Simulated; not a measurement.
**GaP (ordered beta-tin type): the structure under pressure**

Aim: for GaP (ordered beta-tin type), follow the structure under pressure.

Method: DFT PBEsol, scalar-relativistic, plane waves, PAW.

## Step 1: The system as given

It takes space group I-4m2 (No. 119, tetragonal). Conventional cell: a = 4.750 Å, b = 4.750 Å, c = 2.550 Å, α = 90.00°, β = 90.00°, γ = 90.00°. Ga (site symmetry -4m2) is surrounded by 4 P at 2.46 Å and 2 Ga at 2.55 Å. Around P (site symmetry -4m2) lie 4 Ga at 2.46 Å and 2 P at 2.55 Å.

As a file:

```cif
data_structure
_symmetry_space_group_name_H-M 'I-4m2'
_symmetry_Int_Tables_number 119
_cell_length_a 4.7500
_cell_length_b 4.7500
_cell_length_c 2.5500
_cell_angle_alpha 90.000
_cell_angle_beta 90.000
_cell_angle_gamma 90.000
_cell_volume 57.53
loop_
_atom_site_label
_atom_site_type_symbol
_atom_site_symmetry_multiplicity
_atom_site_Wyckoff_symbol
_atom_site_fract_x
_atom_site_fract_y
_atom_site_fract_z
_atom_site_occupancy
Ga1 Ga 2 a 0.00000 0.00000 0.00000 1
P1 P 2 d 0.00000 0.50000 0.75000 1
```

## Step 2: Cell and atoms relaxed at 30.7 GPa

input.yaml

```yaml
crystal:
  lattice:
    - [-2.375, 2.375, 1.275]
    - [2.375, -2.375, 1.275]
    - [2.375, 2.375, -1.275]
  atoms:
    - { symbol: Ga, position: [0.0, 0.0, 0.0] }
    - { symbol: P, position: [0.75, 0.25, 0.5] }
scf:
  occupations: { method: gaussian, width: 0.1 }
output:
  forces: true
  stress: true
  eigenvalues: true
  write_density: true
  write_potential: true
  elf: true
  volumetric_format: npy
hamiltonian:
  xc: pbesol
basis:
  ecutwfc: 500
kpoints:
  mp_grid: { grid: [16, 16, 16] }
relax:
  f_tol: 0.005
  max_steps: 60
  cell: { stress_tol: 0.05, p_target: 30.7 }
```

Launch:

```
$ dft run input.yaml --threads 4 --pin off --max-ram 10240MiB --backend cpu --events-out ev --progress --plain --runs-dir out
```

Output:

```text
Warning: RAYON_NUM_THREADS=4 ignored (pool sized by the plan → 4); use --threads N
Engine: dft, aarch64-unknown-linux-gnu
Pseudopotentials: kind: paw
Pseudopotential: Ga, paw, valence charge 13, recommended cutoff 420 eV (normal), Ga.paw
Pseudopotential: P, paw, valence charge 5, recommended cutoff 420 eV (normal), P.paw
Functional definition: PBEsol
  exchange = pbesol_x
  correlation = pbesol_c
Crystal: 2 atoms, lattice volume = 28.767 Å³
Basis set: ecut = 500 eV, 733 PW (Γ), exchange–correlation on 54×54×54 points (8 copies of the dense FFT grid, shifted against one another)
Bands: 13, of which v1, the nominal top of the filled ones, is band 9 counted from 1 (8 counted from 0)
Symmetry: 8 space group operations
Space group: I-4m2 (ITA 119), of the structure as read, at distance tolerance 3.1e-5 Å
k-points: 349 of 4096 (time reversal used)
Non-local potential: Ga, projectors of the file, l = 0: 2, l = 1: 2, l = 2: 3, l = 3: 1
Non-local potential: P, projectors of the file, l = 0: 2, l = 1: 2, l = 2: 2
PAW form: soft (Blöchl's): semilocal exchange-correlation on the pseudo side does not see the compensation charge
PAW frozen core: Ga, regenerated for the run's functional, and the local potential with it (the file was generated under x = pbe(κ = 0.804, μ = 0.2195149727645171), c = pbe(β = 0.06672455060314922))
PAW frozen core: P, regenerated for the run's functional, and the local potential with it (the file was generated under x = pbe(κ = 0.804, μ = 0.2195149727645171), c = pbe(β = 0.06672455060314922))
PAW one-centre angular grid: Ga, 590 points (default); XC on 64 Gauss nodes
PAW one-centre angular grid: P, 110 points (default); XC on 64 Gauss nodes
Initial density: superposition of atomic densities (neutral atoms: chi_scale 0, normalization atom), corrected by the library's trained network
Initial wavefunctions: pseudopotential atomic-orbital guess
Functional: x = pbesol(κ = 0.804, μ = 0.12345679012345678), c = pbesol(β = 0.046)
SCF iter   1: F=—  HF=-4483.150501 eV  |F-HF|=—  |Δ(HF+E_count)|=         —  Δρ=4.97e-3  dr2=8.91e-3  ethr=1.77e-3  ⟨swp⟩=5.8  Hψ=28288  notcnv=0
preconditioner: auto → none  [metal: Δε(μ)=0.003 eV  Ē_g=16.156 eV  σ=0.100 eV  W_gap=0.02  n_scr=4 (ndim 8)  ℏωp=29.4 eV  f_vac=0.000  D(μ)=0.48/eV (n_scr^D=0)  sad-step TF]
SCF iter   2: F=—  HF=-4483.147485 eV  |F-HF|=—  |Δ(HF+E_count)|=   3.02e-3  Δρ=2.80e-3  dr2=2.96e-3  ethr=4.95e-5  ⟨swp⟩=2.0  Hψ=9234  notcnv=0
SCF iter   3: F=—  HF=-4483.146693 eV  |F-HF|=—  |Δ(HF+E_count)|=   7.92e-4  Δρ=5.88e-4  dr2=1.80e-4  ethr=1.65e-5  ⟨swp⟩=2.0  Hψ=5750  notcnv=0
SCF iter   4: F=—  HF=-4483.146608 eV  |F-HF|=—  |Δ(HF+E_count)|=   8.48e-5  Δρ=3.23e-4  dr2=1.94e-5  ethr=1.00e-6  ⟨swp⟩=2.0  Hψ=7633  notcnv=0
SCF iter   5: F=—  HF=-4483.146598 eV  |F-HF|=—  |Δ(HF+E_count)|=   9.71e-6  Δρ=6.79e-5  dr2=5.38e-7  ethr=1.08e-7  ⟨swp⟩=2.0  Hψ=7527  notcnv=0
SCF iter   6: F=-4483.146598 eV  HF=-4483.146598 eV  |F-HF|=7.19e-9  |Δ(HF+E_count)|=   4.63e-8  Δρ=1.89e-5  dr2=3.47e-8  ethr=5.56e-10  ⟨swp⟩=10.1  Hψ=31133  notcnv=0
SCF 1 converged in 6 iterations: F = -4483.146598 eV  dr2 = 3.47e-8
relax step   1: F+E_penalty+E_count = -4483.14659838 eV  Δ(F+E_penalty+E_count) = +0.000e0 eV  max|allowed force component| = 5.204e-17 eV/Å  Δτ_max = 0.0000 Å  P = +12.019 GPa  Ω = 28.767 Å³  (6 SCF iters, dr2 threshold 1.00e-7 eV, accepted)
Crystal: 2 atoms, lattice volume = 25.685 Å³
Basis set: ecut = 500 eV, 673 PW (Γ), exchange–correlation on 54×54×54 points (8 copies of the dense FFT grid, shifted against one another)
Initial density: handed on by an earlier stage of this run
Initial wavefunctions: those handed on with the density
iter 1 solved again at ethr=4.45e-5 eV; its pass at ethr=3.10e-3 eV (dr2=8.00e-3 eV) is discarded
SCF iter   1: F=—  HF=-4482.735702 eV  |F-HF|=—  |Δ(HF+E_count)|=         —  Δρ=6.12e-3  dr2=8.12e-3  ethr=4.45e-5  ⟨swp⟩=1.0  Hψ=32607  notcnv=0
preconditioner: auto → none  [metal: Δε(μ)=0.012 eV  Ē_g=16.800 eV  σ=0.100 eV  W_gap=0.07  n_scr=4 (ndim 8)  ℏωp=31.1 eV  f_vac=0.000  D(μ)=0.38/eV (n_scr^D=0)]
SCF iter   2: F=—  HF=-4482.733711 eV  |F-HF|=—  |Δ(HF+E_count)|=   1.99e-3  Δρ=2.30e-3  dr2=8.97e-4  ethr=4.45e-5  ⟨swp⟩=2.8  Hψ=8509  notcnv=0
SCF iter   3: F=—  HF=-4482.733538 eV  |F-HF|=—  |Δ(HF+E_count)|=   1.73e-4  Δρ=1.24e-3  dr2=2.34e-4  ethr=4.99e-6  ⟨swp⟩=2.1  Hψ=7454  notcnv=0
SCF iter   4: F=—  HF=-4482.733507 eV  |F-HF|=—  |Δ(HF+E_count)|=   3.16e-5  Δρ=2.41e-4  dr2=7.07e-6  ethr=1.30e-6  ⟨swp⟩=2.1  Hψ=7378  notcnv=0
SCF iter   5: F=—  HF=-4482.733504 eV  |F-HF|=—  |Δ(HF+E_count)|=   2.83e-6  Δρ=5.26e-5  dr2=3.35e-7  ethr=3.93e-8  ⟨swp⟩=2.0  Hψ=6506  notcnv=0
SCF iter   6: F=-4482.733504 eV  HF=-4482.733504 eV  |F-HF|=2.77e-9  |Δ(HF+E_count)|=   1.59e-7  Δρ=6.91e-6  dr2=4.95e-9  ethr=1.11e-9  ⟨swp⟩=9.0  Hψ=33532  notcnv=0
SCF 2 converged in 6 iterations: F = -4482.733504 eV  dr2 = 4.95e-9
relax step   2: F+E_penalty+E_count = -4482.73350414 eV  Δ(F+E_penalty+E_count) = +4.131e-1 eV  max|allowed force component| = 9.714e-17 eV/Å  Δτ_max = 0.0000 Å  P = +33.233 GPa  Ω = 25.685 Å³  energy of the carried Pulay correction = +3.399e-4 eV  (6 SCF iters, dr2 threshold 2.00e-7 eV, accepted)
Crystal: 2 atoms, lattice volume = 26.007 Å³
iter 1 solved again at ethr=7.36e-7 eV; its pass at ethr=3.10e-3 eV (dr2=1.33e-4 eV) is discarded
SCF iter   1: F=—  HF=-4482.798756 eV  |F-HF|=—  |Δ(HF+E_count)|=         —  Δρ=7.59e-4  dr2=1.08e-4  ethr=7.36e-7  ⟨swp⟩=2.0  Hψ=31330  notcnv=0
preconditioner: auto → none  [metal: Δε(μ)=0.013 eV  Ē_g=16.799 eV  σ=0.100 eV  W_gap=0.07  n_scr=4 (ndim 8)  ℏωp=30.9 eV  f_vac=0.000  D(μ)=0.38/eV (n_scr^D=0)]
SCF iter   2: F=—  HF=-4482.798729 eV  |F-HF|=—  |Δ(HF+E_count)|=   2.71e-5  Δρ=2.79e-4  dr2=1.43e-5  ethr=6.00e-7  ⟨swp⟩=2.6  Hψ=7681  notcnv=0
SCF iter   3: F=—  HF=-4482.798727 eV  |F-HF|=—  |Δ(HF+E_count)|=   1.71e-6  Δρ=1.38e-4  dr2=4.19e-6  ethr=7.92e-8  ⟨swp⟩=2.0  Hψ=7603  notcnv=0
SCF iter   4: F=-4482.798725 eV  HF=-4482.798725 eV  |F-HF|=1.31e-8  |Δ(HF+E_count)|=   1.79e-6  Δρ=2.33e-5  dr2=6.86e-8  ethr=1.11e-9  ⟨swp⟩=6.8  Hψ=32211  notcnv=0
SCF 3 converged in 4 iterations: F = -4482.798725 eV  dr2 = 6.86e-8
relax step   3: F+E_penalty+E_count = -4482.79872529 eV  Δ(F+E_penalty+E_count) = -6.522e-2 eV  max|allowed force component| = 5.811e-17 eV/Å  Δτ_max = 0.0000 Å  P = +30.453 GPa  Ω = 26.007 Å³  energy of the carried Pulay correction = +3.031e-4 eV  (4 SCF iters, dr2 threshold 2.00e-7 eV, accepted)
Crystal: 2 atoms, lattice volume = 26.001 Å³
iter 1 solved again at ethr=2.20e-7 eV; its pass at ethr=3.10e-3 eV (dr2=3.95e-5 eV) is discarded
SCF iter   1: F=—  HF=-4482.798231 eV  |F-HF|=—  |Δ(HF+E_count)|=         —  Δρ=3.99e-4  dr2=4.74e-5  ethr=2.20e-7  ⟨swp⟩=2.0  Hψ=30666  notcnv=0
preconditioner: auto → none  [metal: Δε(μ)=0.031 eV  Ē_g=16.789 eV  σ=0.100 eV  W_gap=0.17  n_scr=4 (ndim 8)  ℏωp=30.9 eV  f_vac=0.000  D(μ)=0.37/eV (n_scr^D=0)]
SCF iter   2: F=—  HF=-4482.798216 eV  |F-HF|=—  |Δ(HF+E_count)|=   1.55e-5  Δρ=1.52e-4  dr2=4.81e-6  ethr=2.20e-7  ⟨swp⟩=2.1  Hψ=5576  notcnv=0
SCF iter   3: F=—  HF=-4482.798214 eV  |F-HF|=—  |Δ(HF+E_count)|=   1.23e-6  Δρ=5.31e-5  dr2=7.59e-7  ethr=2.67e-8  ⟨swp⟩=2.0  Hψ=7636  notcnv=0
SCF iter   4: F=-4482.798214 eV  HF=-4482.798214 eV  |F-HF|=5.67e-9  |Δ(HF+E_count)|=   3.50e-7  Δρ=1.39e-5  dr2=1.93e-8  ethr=1.11e-9  ⟨swp⟩=9.9  Hψ=40632  notcnv=0
SCF 4 converged in 4 iterations: F = -4482.798214 eV  dr2 = 1.93e-8
  Residual-converged pass: ⟨swp⟩=1.1  Hψ=5951  notcnv=0  max |occ|·‖R‖ = 7.1e-9 eV (tolerance 1.0e-8 eV)  dr2=1.93e-8  dr2_onsite=8.96e-9  max |Δocc| = 2.0e-11
relax step   4: F+E_penalty+E_count = -4482.79821404 eV  Δ(F+E_penalty+E_count) = +5.113e-4 eV  max|allowed force component| = 5.378e-17 eV/Å  Δτ_max = 0.0000 Å  P = +30.522 GPa  Ω = 26.001 Å³  energy of the carried Pulay correction = +3.043e-4 eV  (4 SCF iters, dr2 threshold 2.00e-7 eV, accepted)
Crystal: 2 atoms, lattice volume = 25.983 Å³
iter 1 solved again at ethr=2.53e-7 eV; its pass at ethr=3.10e-3 eV (dr2=4.55e-5 eV) is discarded
SCF iter   1: F=—  HF=-4482.795136 eV  |F-HF|=—  |Δ(HF+E_count)|=         —  Δρ=4.22e-4  dr2=5.37e-5  ethr=2.53e-7  ⟨swp⟩=2.0  Hψ=30680  notcnv=0
preconditioner: auto → none  [metal: Δε(μ)=0.047 eV  Ē_g=16.793 eV  σ=0.100 eV  W_gap=0.26  n_scr=4 (ndim 8)  ℏωp=30.9 eV  f_vac=0.000  D(μ)=0.35/eV (n_scr^D=0)]
SCF iter   2: F=—  HF=-4482.795118 eV  |F-HF|=—  |Δ(HF+E_count)|=   1.76e-5  Δρ=1.57e-4  dr2=5.23e-6  ethr=2.53e-7  ⟨swp⟩=2.0  Hψ=5432  notcnv=0
SCF iter   3: F=—  HF=-4482.795117 eV  |F-HF|=—  |Δ(HF+E_count)|=   1.37e-6  Δρ=5.51e-5  dr2=7.85e-7  ethr=2.90e-8  ⟨swp⟩=2.0  Hψ=7625  notcnv=0
SCF iter   4: F=-4482.795116 eV  HF=-4482.795116 eV  |F-HF|=1.35e-8  |Δ(HF+E_count)|=   3.35e-7  Δρ=1.51e-5  dr2=2.44e-8  ethr=1.11e-9  ⟨swp⟩=10.1  Hψ=41298  notcnv=0
SCF 5 converged in 4 iterations: F = -4482.795116 eV  dr2 = 2.44e-8
  Residual-converged pass: ⟨swp⟩=1.0  Hψ=5941  notcnv=0  max |occ|·‖R‖ = 7.1e-9 eV (tolerance 1.0e-8 eV)  dr2=2.44e-8  dr2_onsite=1.35e-8  max |Δocc| = 6.7e-11
relax step   5: F+E_penalty+E_count = -4482.79511644 eV  Δ(F+E_penalty+E_count) = +3.098e-3 eV  max|allowed force component| = 5.725e-17 eV/Å  Δτ_max = 0.0000 Å  P = +30.707 GPa  Ω = 25.983 Å³  energy of the carried Pulay correction = +3.067e-4 eV  (4 SCF iters, dr2 threshold 2.00e-7 eV, accepted)
Crystal: 2 atoms, lattice volume = 25.984 Å³
iter 1 solved again at ethr=3.33e-9 eV; its pass at ethr=3.10e-3 eV (dr2=6.00e-7 eV) is discarded
SCF iter   1: F=—  HF=-4482.795190 eV  |F-HF|=—  |Δ(HF+E_count)|=         —  Δρ=4.56e-5  dr2=7.12e-7  ethr=3.33e-9  ⟨swp⟩=2.0  Hψ=30417  notcnv=0
preconditioner: auto → none  [metal: Δε(μ)=0.063 eV  Ē_g=16.796 eV  σ=0.100 eV  W_gap=0.34  n_scr=4 (ndim 8)  ℏωp=30.9 eV  f_vac=0.000  D(μ)=0.34/eV (n_scr^D=0)]
SCF iter   2: F=—  HF=-4482.795189 eV  |F-HF|=—  |Δ(HF+E_count)|=   9.98e-7  Δρ=1.59e-5  dr2=6.64e-8  ethr=3.33e-9  ⟨swp⟩=2.8  Hψ=7432  notcnv=0
SCF iter   3: F=-4482.795189 eV  HF=-4482.795189 eV  |F-HF|=9.44e-9  |Δ(HF+E_count)|=   2.61e-8  Δρ=5.83e-6  dr2=9.15e-9  ethr=7.37e-11  ⟨swp⟩=8.1  Hψ=27239  notcnv=0
SCF 6 converged in 3 iterations: F = -4482.795189 eV  dr2 = 9.15e-9
relax step   6: F+E_penalty+E_count = -4482.79518931 eV  Δ(F+E_penalty+E_count) = -7.287e-5 eV  max|allowed force component| = 5.725e-17 eV/Å  Δτ_max = 0.0000 Å  P = +30.698 GPa  Ω = 25.984 Å³  energy of the carried Pulay correction = +3.066e-4 eV  (3 SCF iters, dr2 threshold 1.33e-8 eV, accepted)
Initial wavefunctions: pseudopotential atomic-orbital guess (no wavefunctions were taken with the density)
iter 1 solved again at ethr=1.07e-6 eV; its pass at ethr=3.10e-3 eV (dr2=1.92e-4 eV) is discarded
SCF iter   1: F=—  HF=-4482.794957 eV  |F-HF|=—  |Δ(HF+E_count)|=         —  Δρ=6.07e-5  dr2=2.07e-7  ethr=1.07e-6  ⟨swp⟩=2.2  Hψ=37835  notcnv=0
eigensolver tolerance schedule: the retry pair's looser diagonalisation over-reported the residual by 930.67 of it (diagonalisation noise at 0.47 of the residual, at the tolerance the schedule requests for it); recorded, not acted on — ethr = c·dr2/N_el stays at c = 1.0e-1
SCF iter   2: F=—  HF=-4482.794958 eV  |F-HF|=—  |Δ(HF+E_count)|=   6.33e-7  Δρ=3.90e-5  dr2=1.20e-7  ethr=1.15e-9  ⟨swp⟩=2.1  Hψ=7360  notcnv=0
SCF iter   3: F=—  HF=-4482.794958 eV  |F-HF|=—  |Δ(HF+E_count)|=   6.58e-8  Δρ=8.87e-6  dr2=2.02e-8  ethr=6.66e-10  ⟨swp⟩=2.0  Hψ=7611  notcnv=0
SCF iter   4: F=—  HF=-4482.794958 eV  |F-HF|=—  |Δ(HF+E_count)|=   1.93e-8  Δρ=1.61e-6  dr2=2.34e-10  ethr=1.12e-10  ⟨swp⟩=2.0  Hψ=7678  notcnv=0
SCF iter   5: F=-4482.794958 eV  HF=-4482.794958 eV  |F-HF|=1.91e-11  |Δ(HF+E_count)|=  1.06e-10  Δρ=4.84e-7  dr2=1.69e-11  ethr=1.00e-12  ⟨swp⟩=3.8  Hψ=21644  notcnv=0
SCF 7 converged in 5 iterations: F = -4482.794958 eV  dr2 = 1.69e-11
relax step   7: F+E_penalty+E_count = -4482.79495771 eV  Δ(F+E_penalty+E_count) = +2.316e-4 eV  max|allowed force component| = 5.725e-17 eV/Å  Δτ_max = 0.0000 Å  P = +30.690 GPa  Ω = 25.984 Å³  stress off target by 1.22e-2 GPa  SCF on the basis re-selected at this cell (its energy is not comparable with the rows above)  (5 SCF iters)
basis re-selected at this cell: Δ(F+E_penalty+E_count) = +2.316e-4 eV, ΔP = -0.008 GPa vs the last step (what re-selecting the basis moved, of the pressure what is left beyond the Pulay correction that the steps carried, after the strain that the cell walked since its last selection, with what the two solves' SCF thresholds leave and, on support functions, any second-order correction that the steps lacked; it is no measure of the basis error at this ecutwfc). This SCF's stress stands 1.22e-2 GPa from its target on what of the cell is left free (relax.cell.stress_tol is 5.00e-2 GPa) and its largest allowed force component is 5.72e-17 eV/Å (relax.f_tol is 5.00e-3 eV/Å): within both
SCF converged after 5 iterations
Free energy (F): -4482.794958 eV
Harris-Foulkes:  -4482.794958 eV  (|F-HF|=1.91e-11)
Internal energy: -4482.793234 eV  (E = F + TS)
E sigma→0 (E₀):  -4482.794096 eV
Entropy (-TS):   -0.001724 eV (-0.862 meV/atom)
Fermi energy:    14.196778 eV
--- Per-component energies (eV) ---
  E_band       = 48.428724
  E_kinetic    = 194.602692
  E_local      = -1797.160769  (includes V_loc(G=0)·N_el)
  E_nonlocal   = 459.367344
  E_hartree    = 865.918246
  E_xc         = -134.481549
  E_vxc        = -125.210370  (∫ρ·V_xc dr)
  E_paw        = -2501.465041  (= ΣΔE_a)
  E_vpaw       = -415.006594  (= ΣTr[D̂ρ^β])
  E_aug_tail   = -0.000037  (compensation charges beyond the density's cutoff)
  E_ewald      = -1570.483194
  E_core_change = 0.909074  (= ΣΔE_core)
  E_smearing   = -0.001724  (= −TS)
  E_closure    = 0.000000  (closes the sum)
  Σ components = -4482.794958   (vs F -4482.794958, Δ=0.00e0)
--- Forces (eV/Å), atoms counted from 1 ---
  atom   1  Ga     0.00000000     0.00000000     0.00000000
  atom   2  P     -0.00000000     0.00000000     0.00000000
  max |Σ_I F_I| component: 1.08e-16 eV/Å
--- Stress (GPa, compression-positive) ---
       30.687843       0.000000       0.000000
        0.000000      30.687843       0.000000
        0.000000       0.000000      30.693448
  P = ⅓ Tr σ = 30.6897 GPa (306.897 kbar)
--- Band table (eV; the first three rows and the last of 349) ---
  k-point 0: bands = ["-2.1988", "-1.5795", "-1.2892", "-1.2215", "-1.0065", "-1.0065", "10.6233", "10.6233", "12.0056", "16.5709", "21.0171", "24.5893", "24.5893"]
  k-point 1: bands = ["-2.1493", "-1.5780", "-1.2861", "-1.2257", "-1.0063", "-1.0052", "9.8336", "10.6816", "12.6455", "16.8395", "20.9604", "23.2762", "24.1671"]
  k-point 2: bands = ["-2.0052", "-1.5705", "-1.2770", "-1.2374", "-1.0052", "-1.0014", "8.5777", "10.8549", "13.4545", "17.6309", "20.7727", "21.9444", "23.3615"]
  k-point 348: bands = ["-1.8365", "-1.6510", "-1.0669", "-0.9780", "-0.9780", "3.1037", "5.9835", "5.9835", "6.7469", "19.4030", "21.1459", "28.1696", "28.1696"]
--- Relaxed structure (6 steps of the walk, 6 accepted, 1 SCFs on fresh bases) ---
  F+E_penalty+E_count = -4482.79495771 eV   max|allowed force component| = 5.725e-17 eV/Å   (the final SCF, on the basis selected at the relaxed cell)
  cell:  # Å, volume = 25.9837 Å³
    - [-2.2794525213092163, 2.2794525213092163, 1.2501996524050432]
    - [2.2794525213092163, -2.2794525213092163, 1.2501996524050432]
    - [2.2794525213092163, 2.2794525213092163, -1.2501996524050432]
  atoms:
    - { symbol: Ga, position: [7.235901655092652e-35, -2.0322635378079968e-34, -2.8192066620142105e-34] }
    - { symbol: P, position: [0.75, 0.25, 0.5] }
```

Run time: 32 s. Hardware: 4 threads of Arm Neoverse V2, shared host; peak memory 0.53 GiB.

The steps of the relaxation:

```csv
step,E - E(step 1) (eV/cell),largest force component (eV/Å),pressure (GPa),volume (Å³)
1,0.0000,0.0000,12.02,28.77
2,0.4131,0.0000,33.23,25.69
3,0.3479,0.0000,30.45,26.01
4,0.3484,0.0000,30.52,26.00
5,0.3515,0.0000,30.71,25.98
6,0.3514,0.0000,30.70,25.98
7,0.3516,0.0000,30.69,25.98
```

Step 1 is the start. Step 7 repeats the geometry before it on a plane-wave basis chosen anew for that cell, so its energy need not be comparable with the rows above.

Lengths and angles in the start's conventional setting:

«Before» is this run's own start.

|  | before | after | change |
| --- | --- | --- | --- |
| a (Å) | 4.750 | 4.559 | -4.0 % |
| b (Å) | 4.750 | 4.559 | -4.0 % |
| c (Å) | 2.550 | 2.500 | -1.9 % |
| volume (Å³/atom) | 14.38 | 12.99 | -9.7 % |
| shortest distance (Å) | 2.459 | 2.364 | -3.9 % |
| space group (0.01 Å) | I-4m2 | I-4m2 | same |

The run keeps the 8 symmetry operations of the start, so it could not have lowered the symmetry.

Axes a, b and c in the maps are those of this run's conventional cell (a, b, c = 4.559, 4.559, 2.500 Å).

Density in a lattice plane of the grid's cell (edges 4.56 and 2.50 Å, at 0.000 of the third edge), which holds Ga and P.

Ten even steps from '0' (0.07 e/Å³) to '9' (52.22 e/Å³):
```
531000000000000000000013
000000000000000000000000
000000000000000000000000
000000000000000000000000
000000000000000000000000
000000000000000000000000
000000000000000000000000
000000000000000000000000
531000000000000000000013
962000000000000000000026
```
Columns run along the first of these edges and rows up along the second, over one cell in 24 and 10 even steps from the bottom left corner. Atoms in the plane (fractional): Ga at (0.00, 0.00), P at (0.50, 0.25).

ELF in the same plane.

Values, 6 rows by 12 columns:
```
0.06 0.13 0.26 0.30 0.46 0.62 0.70 0.62 0.46 0.30 0.26 0.14
0.28 0.28 0.24 0.21 0.36 0.60 0.70 0.60 0.36 0.21 0.24 0.28
0.43 0.41 0.34 0.41 0.64 0.68 0.63 0.68 0.64 0.41 0.34 0.41
0.28 0.30 0.39 0.70 0.81 0.18 0.00 0.19 0.81 0.70 0.39 0.30
0.06 0.14 0.31 0.70 0.87 0.27 0.00 0.27 0.87 0.70 0.31 0.13
0.48 0.04 0.27 0.51 0.79 0.75 0.63 0.75 0.79 0.51 0.27 0.04
```
Columns run along the first of these edges and rows up along the second, over one cell in 12 and 6 even steps from the bottom left corner. Atoms in the plane (fractional): Ga at (0.00, 0.00), P at (0.50, 0.25).

Both are smooth fields of the valence electrons: close to the nuclei they are not physical.

The highest ELF values outside the cores: 0.87 on the P–Ga line, 0.8 Å from P; 0.77 on the P–P line, 0.8 Å from P.

[end of part 1 of 3]
